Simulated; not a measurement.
# C₂H₅BrSi₂: geometry optimisation

Aim: relax C₂H₅BrSi₂ at this level.

Method: RHF/def2-SVP; program: unnamed code.

### Step 1. The starting structure

SMILES `Br[SiH]1C=C[SiH2]1`, 10 atoms, charge 0, spin multiplicity 1.

Atoms are counted from 1 here; the program's logs count them from 0.

Bond lengths: Br1–Si2 2.254 Å, Si2–C3 1.891 Å, Si2–Si5 2.352 Å, Si2–H6 1.505 Å, C3–C4 1.367 Å, C3–H7 1.106 Å, C4–Si5 1.906 Å, C4–H8 1.107 Å, Si5–H9 1.508 Å, Si5–H10 1.506 Å. Angles: Br1–Si2–C3 114.3°, Br1–Si2–Si5 118.8°, Br1–Si2–H6 105.8°, C3–Si2–Si5 76.0°, C3–Si2–H6 116.4°, Si5–Si2–H6 123.3°, Si2–C3–C4 103.8°, Si2–C3–H7 132.2°, C4–C3–H7 123.9°, C3–C4–Si5 106.2°, C3–C4–H8 123.1°, Si5–C4–H8 130.7°, Si2–Si5–C4 73.9°, Si2–Si5–H9 121.1°, Si2–Si5–H10 118.8°, C4–Si5–H9 115.2°, C4–Si5–H10 115.5°, H9–Si5–H10 108.6°.

As a file:

| atom | x (Å) | y (Å) | z (Å) |
| --- | --- | --- | --- |
| Br1 | -3.1498 | 0.0858 | 0.1881 |
| Si2 | -0.9950 | 0.2929 | 0.8172 |
| C3 | 0.0701 | -1.2279 | 0.4587 |
| C4 | 1.0010 | -0.7717 | -0.4320 |
| Si5 | 0.5768 | 1.0575 | -0.7562 |
| H6 | -1.0291 | 0.7643 | 2.2456 |
| H7 | 0.0343 | -2.2665 | 0.8371 |
| H8 | 1.8141 | -1.4058 | -0.8347 |
| H9 | 1.6496 | 2.0436 | -0.3689 |
| H10 | 0.1113 | 1.3765 | -2.1520 |

### Step 2. Relaxation

input.yaml

```yaml
crystal:
  periodic: [false, false, false]
  atoms:
    - { symbol: Br, position_ang: [-3.149835, 0.085791, 0.188112] }
    - { symbol: Si, position_ang: [-0.995034, 0.292913, 0.817151] }
    - { symbol: C, position_ang: [0.070101, -1.227902, 0.458739] }
    - { symbol: C, position_ang: [1.000952, -0.771726, -0.432039] }
    - { symbol: Si, position_ang: [0.576759, 1.057491, -0.756204] }
    - { symbol: H, position_ang: [-1.029067, 0.764254, 2.245584] }
    - { symbol: H, position_ang: [0.034256, -2.266494, 0.837052] }
    - { symbol: H, position_ang: [1.814106, -1.405819, -0.834675] }
    - { symbol: H, position_ang: [1.649556, 2.043642, -0.368868] }
    - { symbol: H, position_ang: [0.111305, 1.37655, -2.151952] }
basis:
  gaussian: { orbitals: def2-SVP }
hamiltonian:
  xc: hf
output:
  forces: true
relax:
  f_tol: 0.003
  max_steps: 120
```

The run is started by

```
dft run input.yaml --threads 1 --pin off --max-ram 2560MiB --backend cpu --events-out ev --progress --plain --runs-dir out
```

The log of the run, cut to the lines that bear on the results:

```text
Warning: RAYON_NUM_THREADS=1 ignored (pool sized by the plan → 1); use --threads N
[...]
Functional definition: HF
[...]
1280 factors; integrals over basis functions are off by at most 3.8e-4 eV
[...]
mean field -87848.72159258 eV, -3228.3809725252 hartree, gradient 1.3e-5 eV, S^2 0.000000; 0 other end points of the search recorded, 0 dependent functions left out
[...]
reference -87848.72159258 eV, -3228.3809725252 hartree; 40, 40 occupied and 81, 81 virtual orbitals, 1280 factors
relax step   1: F+E_penalty+E_count = -87848.72159258 eV  Δ(F+E_penalty+E_count) = +0.000e0 eV  max|allowed force component| = 6.884e-1 eV/Å  Δτ_max = 0.0000 Å  (35 SCF iters, accepted)
[...]
relax step   6: F+E_penalty+E_count = -87848.77334252 eV  Δ(F+E_penalty+E_count) = -1.396e-4 eV  max|allowed force component| = 5.592e-3 eV/Å  Δτ_max = 0.0067 Å  (26 SCF iters, accepted)
[...]
relax step   7: F+E_penalty+E_count = -87848.77335048 eV  Δ(F+E_penalty+E_count) = -7.960e-6 eV  max|allowed force component| = 2.166e-3 eV/Å  Δτ_max = 0.0029 Å  (26 SCF iters, accepted)
1280 factors; integrals over basis functions are off by at most 3.7e-4 eV
[...]
mean field -87848.77335048 eV, -3228.3828745927 hartree, gradient 1.3e-5 eV, S^2 0.000000; 1 other end points of the search recorded, 0 dependent functions left out
[...]
reference -87848.77335048 eV, -3228.3828745927 hartree; 40, 40 occupied and 81, 81 virtual orbitals, 1280 factors
Total energy: -87848.77335048 eV, -3228.3828745927 hartree
Atom 0 at    -3.147960     0.092349     0.206635 Å, force    -0.002166     0.000173    -0.000294 eV/Å
Atom 1 at    -0.989238     0.291493     0.814128 Å, force     0.001652     0.000913     0.000448 eV/Å
Atom 2 at     0.073795    -1.215985     0.445280 Å, force     0.000045     0.000399     0.000502 eV/Å
Atom 3 at     0.999998    -0.769018    -0.422652 Å, force    -0.000781    -0.000647    -0.000685 eV/Å
Atom 4 at     0.578453     1.052053    -0.754639 Å, force    -0.002091     0.000175     0.000844 eV/Å
Atom 5 at    -1.016805     0.748068     2.217221 Å, force     0.000426    -0.000771     0.000258 eV/Å
Atom 6 at     0.040474    -2.238954     0.809973 Å, force     0.000329    -0.000394    -0.000139 eV/Å
Atom 7 at     1.794400    -1.402458    -0.809877 Å, force     0.000660     0.000205     0.000003 eV/Å
Atom 8 at     1.619925     2.034653    -0.370728 Å, force     0.000292     0.000624    -0.000023 eV/Å
Atom 9 at     0.130058     1.356498    -2.132439 Å, force     0.001635    -0.000679    -0.000915 eV/Å
Dipole moment:     0.452402    -0.028118     0.033764 e Å
```

Wall time 33 s (1 thread of Arm Neoverse V1, shared host); peak memory 0.3 GiB.

Relaxation path:

| step | energy from step 1 (eV) | largest force component (eV/Å) |
| --- | --- | --- |
| 1 | 0.0000 | 0.6884 |
| 2 | -0.0497 | 0.1225 |
| 3 | -0.0495 | 0.1643 |
| 4 | -0.0516 | 0.0250 |
| 5 | -0.0514 | 0.0495 |
| 6 | -0.0517 | 0.0056 |
| 7 | -0.0518 | 0.0022 |

Bond lengths before and after, largest changes first:

| bond | before (Å) | after (Å) | change (Å) |
| --- | --- | --- | --- |
| Si2–H6 | 1.505 | 1.476 | -0.029 |
| Si5–H9 | 1.508 | 1.482 | -0.025 |
| Si5–H10 | 1.506 | 1.481 | -0.025 |
| C3–C4 | 1.367 | 1.346 | -0.021 |
| C4–H8 | 1.107 | 1.087 | -0.020 |
| C3–H7 | 1.106 | 1.087 | -0.019 |
| Si2–C3 | 1.891 | 1.881 | -0.010 |
| Si2–Si5 | 2.352 | 2.345 | -0.007 |

### Step 3. What came out

| quantity | value |
| --- | --- |
| energy gained | 0.0518 eV |
| root mean square move | 0.026 Å |
| dipole moment | 2.18 D |

Bond lengths: Br1–Si2 2.251 Å, Si2–C3 1.881 Å, Si2–Si5 2.345 Å, Si2–H6 1.476 Å, C3–C4 1.346 Å, C3–H7 1.087 Å, C4–Si5 1.898 Å, C4–H8 1.087 Å, Si5–H9 1.482 Å, Si5–H10 1.481 Å. Angles: Br1–Si2–C3 114.7°, Br1–Si2–Si5 119.3°, Br1–Si2–H6 105.4°, C3–Si2–Si5 75.6°, C3–Si2–H6 116.4°, Si5–Si2–H6 123.2°, Si2–C3–C4 104.4°, Si2–C3–H7 132.2°, C4–C3–H7 123.4°, C3–C4–Si5 106.2°, C3–C4–H8 122.6°, Si5–C4–H8 131.2°, Si2–Si5–C4 73.8°, Si2–Si5–H9 120.8°, Si2–Si5–H10 119.1°, C4–Si5–H9 115.8°, C4–Si5–H10 115.3°, H9–Si5–H10 108.5°. No frequencies were computed here.
